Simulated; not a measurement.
# Si4B2F: one candidate of a structure search, part 2 of 2

Aim: relax a trial structure of Si4B2F and see where it ends.

DFT PBE, scalar-relativistic, plane waves, PAW. The steps go on from the part before.

### Step 4. Final relaxation

The end of the coarse run is made exact in the group found at a tolerance of 0.06 Å and reduced to its primitive cell.

input.yaml

```yaml
crystal:
  lattice:
    - [0.0, 4.6489085342, 4.6489085342]
    - [4.6489085342, 0.0, 4.6489085342]
    - [4.6489085342, 4.6489085342, 0.0]
  atoms:
    - { symbol: Si, position: [0.8977955436, 0.8977955436, 0.8977955436] }
    - { symbol: Si, position: [0.9433866307, 0.3522044564, 0.3522044564] }
    - { symbol: Si, position: [0.8977955436, 0.8977955436, 0.3066133693] }
    - { symbol: Si, position: [0.3522044564, 0.9433866307, 0.3522044564] }
    - { symbol: Si, position: [0.3066133693, 0.8977955436, 0.8977955436] }
    - { symbol: Si, position: [0.3522044564, 0.3522044564, 0.3522044564] }
    - { symbol: Si, position: [0.8977955436, 0.3066133693, 0.8977955436] }
    - { symbol: Si, position: [0.3522044564, 0.3522044564, 0.9433866307] }
    - { symbol: B, position: [0.125, 0.125, 0.125] }
    - { symbol: B, position: [0.625, 0.125, 0.125] }
    - { symbol: B, position: [0.125, 0.125, 0.625] }
    - { symbol: B, position: [0.125, 0.625, 0.125] }
    - { symbol: F, position: [0.5, 0.5, 0.5] }
    - { symbol: F, position: [0.75, 0.75, 0.75] }
basis:
  ecutwfc: 420
kpoints:
  mp_grid: { grid: [8, 8, 8] }
hamiltonian:
  xc: pbe
scf:
  occupations: { method: gaussian, width: 0.1 }
output:
  forces: true
  stress: true
  eigenvalues: true
relax:
  adjacent_minimum: "off"
  f_tol: 0.01
  max_steps: 80
  cell: { stress_tol: 0.05 }
```

Run with:

```
dft run input.yaml --threads 1 --pin off --max-ram 2048MiB --backend cpu --events-out ev --progress --plain --runs-dir out
```

Output:

```text
Warning: RAYON_NUM_THREADS=1 ignored (pool sized by the plan → 1); use --threads N
Engine: dft, x86_64-unknown-linux-gnu
Pseudopotentials: kind: paw
Pseudopotential: Si, paw, valence charge 4, recommended cutoff 420 eV (normal), Si.paw
Pseudopotential: B, paw, valence charge 3, recommended cutoff 420 eV (normal), B.paw
Pseudopotential: F, paw, valence charge 7, recommended cutoff 420 eV (normal), F.paw
Functional definition: PBE
  parameter kappa = 0.804
  parameter beta = 0.06672455060314922
  exchange = pbe_x(kappa = kappa, mu = beta*pi^2/3)
  correlation = pbe_c(beta = beta)
Crystal: 14 atoms, lattice volume = 200.948 Å³
Basis set: ecut = 420 eV, 3839 PW (Γ), exchange–correlation on 90×90×90 points (8 copies of the dense FFT grid, shifted against one another)
Bands: 43, of which v1, the nominal top of the filled ones, is band 29 counted from 1 (28 counted from 0)
Symmetry: 48 space group operations
Space group: Fd-3m (ITA 227), of the structure as read, at distance tolerance 5.9e-5 Å
k-points: 29 of 512
Non-local potential: Si, projectors of the file, l = 0: 2, l = 1: 2, l = 2: 2
Non-local potential: B, projectors of the file, l = 0: 2, l = 1: 2, l = 2: 1
Non-local potential: F, projectors of the file, l = 0: 2, l = 1: 2, l = 2: 1
PAW form: soft (Blöchl's): semilocal exchange-correlation on the pseudo side does not see the compensation charge
PAW one-centre angular grid: Si, 110 points (default); XC on 64 Gauss nodes
PAW one-centre angular grid: B, 110 points (default); XC on 64 Gauss nodes
PAW one-centre angular grid: F, 110 points (default); XC on 64 Gauss nodes
Initial density: superposition of atomic densities (neutral atoms: chi_scale 0, normalization atom), corrected by the library's trained network
Initial wavefunctions: pseudopotential atomic-orbital guess
Functional: x = pbe(κ = 0.804, μ = 0.2195149727645171), c = pbe(β = 0.06672455060314922)
SCF iter   1: F=—  HF=-7319.282516 eV  |F-HF|=—  |Δ(HF+E_count)|=         —  Δρ=5.92e-3  dr2=7.83e-2  ethr=1.77e-3  ⟨swp⟩=7.2  Hψ=6233  notcnv=0  defer=11
preconditioner: auto → Kerker (q_TF=auto, 2.218 Å⁻¹)  [metal: Δε(μ)=0.026 eV  Ē_g=8.581 eV  σ=0.100 eV  W_gap=0.15  n_scr=26 (ndim 8)  ℏωp=19.2 eV  f_vac=0.000  D(μ)=3.40/eV (n_scr^D=14)]
SCF iter   2: F=—  HF=-7319.274107 eV  |F-HF|=—  |Δ(HF+E_count)|=   8.41e-3  Δρ=3.00e-3  dr2=2.34e-2  ethr=1.35e-4  ⟨swp⟩=1.2  Hψ=1648  notcnv=0  defer=15
SCF iter   3: F=—  HF=-7319.272110 eV  |F-HF|=—  |Δ(HF+E_count)|=   2.00e-3  Δρ=6.13e-4  dr2=1.09e-3  ethr=4.04e-5  ⟨swp⟩=2.1  Hψ=1785  notcnv=0  defer=15
SCF iter   4: F=—  HF=-7319.272521 eV  |F-HF|=—  |Δ(HF+E_count)|=   4.10e-4  Δρ=1.99e-4  dr2=1.19e-4  ethr=1.88e-6  ⟨swp⟩=2.0  Hψ=1698  notcnv=0  defer=15
SCF iter   5: F=—  HF=-7319.272680 eV  |F-HF|=—  |Δ(HF+E_count)|=   1.59e-4  Δρ=5.01e-5  dr2=1.26e-5  ethr=2.05e-7  ⟨swp⟩=2.0  Hψ=1750  notcnv=0  defer=15
SCF iter   6: F=—  HF=-7319.272765 eV  |F-HF|=—  |Δ(HF+E_count)|=   8.59e-5  Δρ=2.11e-5  dr2=2.64e-6  ethr=2.17e-8  ⟨swp⟩=2.0  Hψ=1700  notcnv=0  defer=15
SCF iter   7: F=-7319.272765 eV  HF=-7319.272765 eV  |F-HF|=2.39e-8  |Δ(HF+E_count)|=   1.49e-7  Δρ=5.07e-6  dr2=9.05e-8  ethr=1.72e-10  ⟨swp⟩=10.2  Hψ=6940  notcnv=0
SCF 1 converged in 7 iterations: F = -7319.272765 eV  dr2 = 9.05e-8
relax step   1: F+E_penalty+E_count = -7319.27276522 eV  Δ(F+E_penalty+E_count) = +0.000e0 eV  max|allowed force component| = 3.807e-2 eV/Å  Δτ_max = 0.0000 Å  P = -0.071 GPa  Ω = 200.948 Å³  (7 SCF iters, dr2 threshold 1.00e-7 eV, accepted)
Crystal: 14 atoms, lattice volume = 200.370 Å³
Initial density: handed on by an earlier stage of this run
Initial wavefunctions: those handed on with the density
iter 1 solved again at ethr=5.41e-6 eV; its pass at ethr=3.10e-3 eV (dr2=3.14e-3 eV) is discarded
SCF iter   1: F=—  HF=-7319.275717 eV  |F-HF|=—  |Δ(HF+E_count)|=         —  Δρ=8.11e-4  dr2=3.10e-3  ethr=5.41e-6  ⟨swp⟩=1.6  Hψ=4721  notcnv=0
preconditioner: auto → Kerker (q_TF=auto, 2.219 Å⁻¹)  [metal: Δε(μ)=0.006 eV  Ē_g=8.563 eV  σ=0.100 eV  W_gap=0.03  n_scr=26 (ndim 8)  ℏωp=19.3 eV  f_vac=0.000  D(μ)=3.59/eV (n_scr^D=14)]
SCF iter   2: F=—  HF=-7319.275279 eV  |F-HF|=—  |Δ(HF+E_count)|=   4.39e-4  Δρ=3.85e-4  dr2=1.15e-3  ethr=5.35e-6  ⟨swp⟩=1.0  Hψ=1247  notcnv=0
SCF iter   3: F=—  HF=-7319.274985 eV  |F-HF|=—  |Δ(HF+E_count)|=   2.93e-4  Δρ=1.22e-4  dr2=1.11e-4  ethr=1.99e-6  ⟨swp⟩=1.9  Hψ=1330  notcnv=0
SCF iter   4: F=—  HF=-7319.274956 eV  |F-HF|=—  |Δ(HF+E_count)|=   2.98e-5  Δρ=4.77e-5  dr2=5.35e-6  ethr=1.91e-7  ⟨swp⟩=2.2  Hψ=1545  notcnv=0
SCF iter   5: F=—  HF=-7319.275030 eV  |F-HF|=—  |Δ(HF+E_count)|=   7.48e-5  Δρ=9.26e-6  dr2=2.39e-7  ethr=9.23e-9  ⟨swp⟩=2.4  Hψ=1995  notcnv=0
SCF iter   6: F=-7319.275031 eV  HF=-7319.275031 eV  |F-HF|=3.88e-8  |Δ(HF+E_count)|=   3.29e-7  Δρ=3.08e-6  dr2=3.50e-8  ethr=1.56e-10  ⟨swp⟩=5.8  Hψ=5061  notcnv=0
SCF 2 converged in 6 iterations: F = -7319.275031 eV  dr2 = 3.50e-8
relax step   2: F+E_penalty+E_count = -7319.27503078 eV  Δ(F+E_penalty+E_count) = -2.266e-3 eV  max|allowed force component| = 1.024e-2 eV/Å  Δτ_max = 0.0044 Å  P = -0.003 GPa  Ω = 200.370 Å³  energy of the carried Pulay correction = +6.527e-4 eV  (6 SCF iters, dr2 threshold 9.06e-8 eV, accepted)
Crystal: 14 atoms, lattice volume = 200.205 Å³
iter 1 solved again at ethr=4.61e-7 eV; its pass at ethr=3.10e-3 eV (dr2=2.67e-4 eV) is discarded
SCF iter   1: F=—  HF=-7319.275314 eV  |F-HF|=—  |Δ(HF+E_count)|=         —  Δρ=2.40e-4  dr2=2.65e-4  ethr=4.61e-7  ⟨swp⟩=1.9  Hψ=4784  notcnv=0
preconditioner: auto → Kerker (q_TF=auto, 2.219 Å⁻¹)  [metal: Δε(μ)=0.003 eV  Ē_g=8.570 eV  σ=0.100 eV  W_gap=0.02  n_scr=26 (ndim 8)  ℏωp=19.3 eV  f_vac=0.000  D(μ)=3.56/eV (n_scr^D=14)]
SCF iter   2: F=—  HF=-7319.275279 eV  |F-HF|=—  |Δ(HF+E_count)|=   3.51e-5  Δρ=1.14e-4  dr2=9.84e-5  ethr=4.57e-7  ⟨swp⟩=1.0  Hψ=1247  notcnv=0
SCF iter   3: F=—  HF=-7319.275266 eV  |F-HF|=—  |Δ(HF+E_count)|=   1.34e-5  Δρ=3.69e-5  dr2=9.93e-6  ethr=1.70e-7  ⟨swp⟩=1.9  Hψ=1316  notcnv=0
SCF iter   4: F=—  HF=-7319.275260 eV  |F-HF|=—  |Δ(HF+E_count)|=   5.29e-6  Δρ=1.43e-5  dr2=4.67e-7  ethr=1.71e-8  ⟨swp⟩=2.2  Hψ=1531  notcnv=0
SCF iter   5: F=—  HF=-7319.275323 eV  |F-HF|=—  |Δ(HF+E_count)|=   6.27e-5  Δρ=2.58e-6  dr2=1.96e-8  ethr=8.06e-10  ⟨swp⟩=2.4  Hψ=1965  notcnv=0
SCF iter   6: F=-7319.275323 eV  HF=-7319.275323 eV  |F-HF|=3.23e-9  |Δ(HF+E_count)|=   2.65e-8  Δρ=8.84e-7  dr2=2.94e-9  ethr=1.13e-11  ⟨swp⟩=5.6  Hψ=4026  notcnv=0
SCF 3 converged in 6 iterations: F = -7319.275323 eV  dr2 = 2.94e-9
relax step   3: F+E_penalty+E_count = -7319.27532299 eV  Δ(F+E_penalty+E_count) = -2.922e-4 eV  max|allowed force component| = 3.756e-4 eV/Å  Δτ_max = 0.0015 Å  P = +0.008 GPa  Ω = 200.205 Å³  energy of the carried Pulay correction = +8.391e-4 eV  (6 SCF iters, dr2 threshold 6.55e-9 eV, accepted)
Initial wavefunctions: pseudopotential atomic-orbital guess (no wavefunctions were taken with the density)
iter 1 solved again at ethr=3.28e-7 eV; its pass at ethr=3.10e-3 eV (dr2=1.90e-4 eV) is discarded
SCF iter   1: F=—  HF=-7319.274355 eV  |F-HF|=—  |Δ(HF+E_count)|=         —  Δρ=1.96e-5  dr2=1.14e-7  ethr=3.28e-7  ⟨swp⟩=3.1  Hψ=9523  notcnv=0
eigensolver tolerance schedule: the retry pair's looser diagonalisation over-reported the residual by 1675.11 of it (diagonalisation noise at 0.22 of the residual, at the tolerance the schedule requests for it); recorded, not acted on — ethr = c·dr2/N_el stays at c = 1.0e-1
preconditioner: auto → Kerker (q_TF=auto, 2.219 Å⁻¹)  [metal: Δε(μ)=0.009 eV  Ē_g=8.571 eV  σ=0.100 eV  W_gap=0.05  n_scr=26 (ndim 8)  ℏωp=19.3 eV  f_vac=0.000  D(μ)=3.55/eV (n_scr^D=14)]
SCF iter   2: F=—  HF=-7319.274429 eV  |F-HF|=—  |Δ(HF+E_count)|=   7.49e-5  Δρ=8.71e-6  dr2=2.09e-8  ethr=1.96e-10  ⟨swp⟩=2.4  Hψ=2173  notcnv=0
SCF iter   3: F=—  HF=-7319.274429 eV  |F-HF|=—  |Δ(HF+E_count)|=   3.86e-8  Δρ=1.79e-6  dr2=2.06e-9  ethr=3.61e-11  ⟨swp⟩=2.0  Hψ=1796  notcnv=0
SCF iter   4: F=—  HF=-7319.274429 eV  |F-HF|=—  |Δ(HF+E_count)|=   2.18e-9  Δρ=1.99e-7  dr2=1.46e-10  ethr=3.56e-12  ⟨swp⟩=2.8  Hψ=2156  notcnv=0
iter 5 did not close the SCF: its close was put off for the readings that it lacked (scf_convergence_deferred on its scf_iter line)
SCF iter   5: F=-7319.274429 eV  HF=-7319.274429 eV  |F-HF|=5.46e-12  |Δ(HF+E_count)|=  1.61e-10  Δρ=4.83e-8  dr2=1.32e-11  ethr=1.00e-12  ⟨swp⟩=2.1  Hψ=1579  notcnv=0
SCF iter   6: F=-7319.274429 eV  HF=-7319.274429 eV  |F-HF|=1.82e-12  |Δ(HF+E_count)|=  1.09e-11  Δρ=1.45e-8  dr2=1.52e-12  ethr=1.00e-12  ⟨swp⟩=3.9  Hψ=3915  notcnv=0
SCF 4 converged in 6 iterations: F = -7319.274429 eV  dr2 = 1.52e-12
relax step   4: F+E_penalty+E_count = -7319.27442950 eV  Δ(F+E_penalty+E_count) = +8.935e-4 eV  max|allowed force component| = 3.949e-4 eV/Å  Δτ_max = 0.0000 Å  P = -0.000 GPa  Ω = 200.205 Å³  stress off target by 4.38e-4 GPa  SCF on the basis re-selected at this cell (its energy is not comparable with the rows above)  (6 SCF iters)
basis re-selected at this cell: Δ(F+E_penalty+E_count) = +8.935e-4 eV, ΔP = -0.008 GPa vs the last step (what re-selecting the basis moved, of the pressure what is left beyond the Pulay correction that the steps carried, after the strain that the cell walked since its last selection, with what the two solves' SCF thresholds leave and, on support functions, any second-order correction that the steps lacked; it is no measure of the basis error at this ecutwfc). This SCF's stress stands 4.38e-4 GPa from its target on what of the cell is left free (relax.cell.stress_tol is 5.00e-2 GPa) and its largest allowed force component is 3.95e-4 eV/Å (relax.f_tol is 1.00e-2 eV/Å): within both
SCF converged after 6 iterations
Free energy (F): -7319.274429 eV
Harris-Foulkes:  -7319.274429 eV  (|F-HF|=1.82e-12)
Internal energy: -7319.256659 eV  (E = F + TS)
E sigma→0 (E₀):  -7319.265544 eV
Entropy (-TS):   -0.017771 eV (-1.269 meV/atom)
Fermi energy:    7.317479 eV
--- Per-component energies (eV) ---
  E_band       = 20.487816
  E_kinetic    = 920.731171
  E_local      = -1707.519486  (includes V_loc(G=0)·N_el)
  E_nonlocal   = 399.163904
  E_hartree    = 646.738763
  E_xc         = -728.940907
  E_vxc        = -729.555923  (∫ρ·V_xc dr)
  E_paw        = -4810.779268  (= ΣΔE_a)
  E_vpaw       = -155.813500  (= ΣTr[D̂ρ^β])
  E_aug_tail   = 0.004105  (compensation charges beyond the density's cutoff)
  E_ewald      = -2038.654940
  E_smearing   = -0.017771  (= −TS)
  E_closure    = 0.000000  (closes the sum)
  Σ components = -7319.274429   (vs F -7319.274429, Δ=0.00e0)
--- Forces (eV/Å), atoms counted from 1 ---
  atom   1  Si    -0.00039491    -0.00039491    -0.00039491
  atom   2  Si     0.00039491    -0.00039491    -0.00039491
  atom   3  Si     0.00039491     0.00039491    -0.00039491
  atom   4  Si    -0.00039491     0.00039491    -0.00039491
  atom   5  Si    -0.00039491     0.00039491     0.00039491
  atom   6  Si     0.00039491     0.00039491     0.00039491
  atom   7  Si     0.00039491    -0.00039491     0.00039491
  atom   8  Si    -0.00039491    -0.00039491     0.00039491
  atom   9  B     -0.00000000     0.00000000    -0.00000000
  atom  10  B      0.00000000     0.00000000     0.00000000
  atom  11  B      0.00000000     0.00000000     0.00000000
  atom  12  B      0.00000000     0.00000000     0.00000000
  atom  13  F      0.00000000     0.00000000    -0.00000000
  atom  14  F     -0.00000000    -0.00000000     0.00000000
  max |Σ_I F_I| component: 5.51e-17 eV/Å
--- Stress (GPa, compression-positive) ---
       -0.000438      -0.000000       0.000000
       -0.000000      -0.000438       0.000000
        0.000000      -0.000000      -0.000438
  P = ⅓ Tr σ = -0.0004 GPa (-0.004 kbar)
--- Band table (eV; the first three rows and the last of 29) ---
  k-point 0: bands = ["-16.4385", "-16.4127", "-6.7674", "-4.1002", "-2.4253", "-2.4253", "-2.4253", "-1.5126", "-1.5126", "-1.5126", "0.7754", "0.7754", "0.7754", "1.3104", "1.3104", "1.8250", "1.8250", "1.8250", "3.2951", "4.9345", "4.9345", "4.9345", "4.9897", "4.9897", "4.9897", "5.2651", "5.2651", "5.2651", "6.6488", "8.8420", "8.8420", "9.3255", "9.3255", "9.3255", "9.7938", "10.4363", "10.4363", "10.4363", "11.4027", "11.4027", "11.4027", "11.4944", "11.4944"]
  k-point 1: bands = ["-16.4377", "-16.4134", "-6.7257", "-4.2952", "-2.5002", "-2.5002", "-2.4154", "-1.4021", "-1.4021", "-1.2469", "0.6433", "0.6433", "0.8730", "1.5426", "1.5426", "1.6125", "1.8144", "1.8144", "3.5954", "4.3649", "4.4789", "4.4789", "4.9732", "5.0077", "5.0077", "5.2785", "5.4800", "5.4800", "6.8587", "8.9400", "8.9400", "9.4998", "9.5533", "9.5533", "9.9493", "10.2195", "10.2195", "10.2393", "11.1955", "11.1955", "11.2568", "11.3506", "11.4959"]
  k-point 2: bands = ["-16.4355", "-16.4152", "-6.6084", "-4.7021", "-2.6354", "-2.6354", "-2.3972", "-1.1976", "-1.1976", "-0.6248", "0.5607", "0.5607", "1.1136", "1.2923", "1.7608", "1.7608", "1.9382", "1.9382", "3.4486", "3.7755", "3.7755", "4.1717", "4.6535", "4.9806", "4.9806", "5.3117", "5.7905", "5.7905", "7.1556", "8.8311", "8.8311", "9.4007", "9.6769", "9.6769", "9.7947", "10.2373", "10.2373", "10.7431", "10.8348", "10.9546", "10.9546", "11.4960", "11.5649"]
  k-point 28: bands = ["-16.4250", "-16.4250", "-5.8714", "-5.8714", "-3.1567", "-3.1567", "-1.2784", "-1.2784", "0.0788", "0.0788", "0.7529", "0.7529", "1.2619", "1.2619", "1.3490", "1.3490", "2.3516", "2.3516", "2.7071", "2.7071", "3.7870", "3.7870", "3.8281", "3.8281", "5.5885", "5.5885", "6.6856", "6.6856", "7.3258", "7.3258", "8.1993", "8.1993", "9.2417", "9.2417", "9.8068", "9.8068", "10.8231", "10.8231", "10.9225", "10.9225", "11.7647", "11.7647", "12.6889"]
--- Relaxed structure (3 steps of the walk, 3 accepted, 1 SCFs on fresh bases) ---
  F+E_penalty+E_count = -7319.27442950 eV   max|allowed force component| = 3.949e-4 eV/Å   (the final SCF, on the basis selected at the relaxed cell)
  cell:  # Å, volume = 200.2052 Å³
    - [-3.5667604230269123e-34, 4.6431755590827155, 4.6431755590827155]
    - [4.6431755590827155, 7.643058049343384e-35, 4.6431755590827155]
    - [4.6431755590827155, 4.6431755590827155, -3.311991821382133e-34]
  atoms:
    - { symbol: Si, position: [0.8974299138224668, 0.8974299138224668, 0.8974299138224668] }
    - { symbol: Si, position: [0.9422897414674011, 0.35257008617753305, 0.35257008617753294] }
    - { symbol: Si, position: [0.8974299138224668, 0.8974299138224668, 0.30771025853259903] }
    - { symbol: Si, position: [0.35257008617753305, 0.9422897414674011, 0.35257008617753294] }
    - { symbol: Si, position: [0.30771025853259903, 0.8974299138224668, 0.8974299138224668] }
    - { symbol: Si, position: [0.35257008617753305, 0.35257008617753305, 0.35257008617753305] }
    - { symbol: Si, position: [0.8974299138224668, 0.30771025853259903, 0.8974299138224668] }
    - { symbol: Si, position: [0.35257008617753305, 0.35257008617753305, 0.9422897414674011] }
    - { symbol: B, position: [0.12499999999999999, 0.12499999999999999, 0.12499999999999999] }
    - { symbol: B, position: [0.625, 0.125, 0.125] }
    - { symbol: B, position: [0.12499999999999999, 0.12499999999999999, 0.625] }
    - { symbol: B, position: [0.125, 0.625, 0.125] }
    - { symbol: F, position: [0.49999999999999994, 0.49999999999999994, 0.49999999999999994] }
    - { symbol: F, position: [0.75, 0.75, 0.75] }
```

It took 35 s on 1 thread of Intel Xeon 6975P-C (Granite Rapids), shared host; peak memory 0.59 GiB.

The steps of the relaxation:

| step | energy from step 1 (eV/cell) | largest force component (eV/Å) | pressure (GPa) | volume (Å³) |
| --- | --- | --- | --- | --- |
| 1 | 0.0000 | 0.0381 | -0.07 | 200.95 |
| 2 | -0.0023 | 0.0102 | 0.00 | 200.37 |
| 3 | -0.0026 | 0.0004 | 0.01 | 200.21 |
| 4 | -0.0017 | 0.0004 | 0.00 | 200.21 |

Step 1 is the start. Step 4 repeats the geometry before it on a plane-wave basis chosen anew for that cell, so its energy need not be comparable with the rows above.

|  | before | after | change |
| --- | --- | --- | --- |
| a (Å) | 6.575 | 6.566 | -0.1 % |
| b (Å) | 6.575 | 6.566 | -0.1 % |
| c (Å) | 6.575 | 6.566 | -0.1 % |
| volume (Å³/atom) | 14.35 | 14.30 | -0.4 % |
| shortest distance (Å) | 2.134 | 2.134 | 0.0 % |
| space group (0.01 Å) | Fd-3m | Fd-3m | same |

Forces and stress were held to the start's 48 operations: a distortion of lower symmetry was not tested.

### Step 5. Variant: mp_grid.shift [0.5, 0.5, 0.5]

input.yaml

```yaml
crystal:
  lattice:
    - [0.0, 4.6431755591, 4.6431755591]
    - [4.6431755591, 0.0, 4.6431755591]
    - [4.6431755591, 4.6431755591, 0.0]
  atoms:
    - { symbol: Si, position: [0.8974299138, 0.8974299138, 0.8974299138] }
    - { symbol: Si, position: [0.9422897415, 0.3525700862, 0.3525700862] }
    - { symbol: Si, position: [0.8974299138, 0.8974299138, 0.3077102585] }
    - { symbol: Si, position: [0.3525700862, 0.9422897415, 0.3525700862] }
    - { symbol: Si, position: [0.3077102585, 0.8974299138, 0.8974299138] }
    - { symbol: Si, position: [0.3525700862, 0.3525700862, 0.3525700862] }
    - { symbol: Si, position: [0.8974299138, 0.3077102585, 0.8974299138] }
    - { symbol: Si, position: [0.3525700862, 0.3525700862, 0.9422897415] }
    - { symbol: B, position: [0.125, 0.125, 0.125] }
    - { symbol: B, position: [0.625, 0.125, 0.125] }
    - { symbol: B, position: [0.125, 0.125, 0.625] }
    - { symbol: B, position: [0.125, 0.625, 0.125] }
    - { symbol: F, position: [0.5, 0.5, 0.5] }
    - { symbol: F, position: [0.75, 0.75, 0.75] }
basis:
  ecutwfc: 420
kpoints:
  mp_grid: { grid: [8, 8, 8], shift: [0.5, 0.5, 0.5] }
hamiltonian:
  xc: pbe
scf:
  occupations: { method: gaussian, width: 0.1 }
output:
  forces: true
  eigenvalues: true
  stress: true
```

Run with:

```
dft run input.yaml --threads 1 --pin off --max-ram 2048MiB --backend cpu --events-out ev --progress --plain --runs-dir out
```

Output (excerpt; [...] marks lines left out):

```text
Warning: crystal.symmetry: narrowed to the stabiliser of the k-point mesh — unitary ops 48 → 12; excluded 36 operations that carry a point of the 8×8×8 mesh (shift [0.5, 0.5, 0.5]) off the mesh (the run samples exactly the mesh kpoints.mp_grid names, as under crystal.symmetry.detect: [...]
Warning: RAYON_NUM_THREADS=1 ignored (pool sized by the plan → 1); use --threads N
[...]
[... 5 set-up lines as earlier in the session ...]
[...]
Crystal: 14 atoms, lattice volume = 200.205 Å³
Basis set: ecut = 420 eV, 3839 PW (Γ), exchange–correlation on 90×90×90 points (8 copies of the dense FFT grid, shifted against one another)
Bands: 43, of which v1, the nominal top of the filled ones, is band 29 counted from 1 (28 counted from 0)
Symmetry: 12 space group operations
k-points: 60 of 512
[...]
SCF iter   7: F=-7319.272609 eV  HF=-7319.272609 eV  |F-HF|=2.94e-8  |Δ(HF+E_count)|=   2.19e-7  Δρ=5.18e-6  dr2=9.53e-8  ethr=1.72e-10  ⟨swp⟩=10.1  Hψ=14183  notcnv=0
[...]
SCF converged after 7 iterations
Free energy (F): -7319.272609 eV
[...]
E sigma→0 (E₀):  -7319.263729 eV
Entropy (-TS):   -0.017760 eV (-1.269 meV/atom)
Fermi energy:    7.323089 eV
[...]
--- Forces (eV/Å), atoms counted from 1 ---
  atom   1  Si     0.00127195     0.00127195     0.00127195
  atom   2  Si    -0.00351478     0.00033577     0.00033577
  atom   3  Si    -0.00033577    -0.00033577     0.00351478
  atom   4  Si     0.00033577    -0.00351478     0.00033577
  atom   5  Si     0.00351478    -0.00033577    -0.00033577
  atom   6  Si    -0.00127195    -0.00127195    -0.00127195
  atom   7  Si    -0.00033577     0.00351478    -0.00033577
  atom   8  Si     0.00033577     0.00033577    -0.00351478
[...]
--- Stress (GPa, compression-positive) ---
        0.013744       0.002355       0.002355
        0.002355       0.013744       0.002355
        0.002355       0.002355       0.013744
  P = ⅓ Tr σ = 0.0137 GPa (0.137 kbar)
--- Band table (eV; the first three rows and the last of 60) ---
[...]
```

It took 20 s on 1 thread of Intel Xeon 6975P-C (Granite Rapids), shared host; peak memory 0.69 GiB.

```tsv
run	ending	energy change	pressure (GPa)	gap (eV)	force (eV/Å)	cycles	time
step 4	converged	0	0.0	0.00	0.00	-	35 s
variant	converged	+0.1 meV/atom	0.0	0.00	0.00	7	20 s
```

Changing the k-point mesh hardly moves the energy: +0.1 meV/atom.

### Step 6. Outcome

What follows sums up all 2 parts. Changes of volume or cell count from the first structure of part 1.

```
                                                              quantity                                                                      value
                                symmetry at the end (tolerance 0.05 Å)                                                space group Fd-3m (No. 227)
                                                     conventional cell  a = 9.286 Å, b = 9.286 Å, c = 9.286 Å, α = 90.00°, β = 90.00°, γ = 90.00°
                                                                volume                                                              14.30 Å³/atom
energy over the elements (uncorrected; H, N, O, F and Cl as molecules)                                                              +0.15 eV/atom
                                                       gap on the mesh                                                               none (metal)
```

The space group Fd-3m (No. 227) is kept, and the volume per atom grows by 20.0 % from the first guess. The formation energy is positive, so the separate elements lie lower. No finished test with a distortion of lower symmetry is shown, so the end may be a saddle point. The final runs have no spin polarisation, so no magnetic state was tried and one may lie lower.
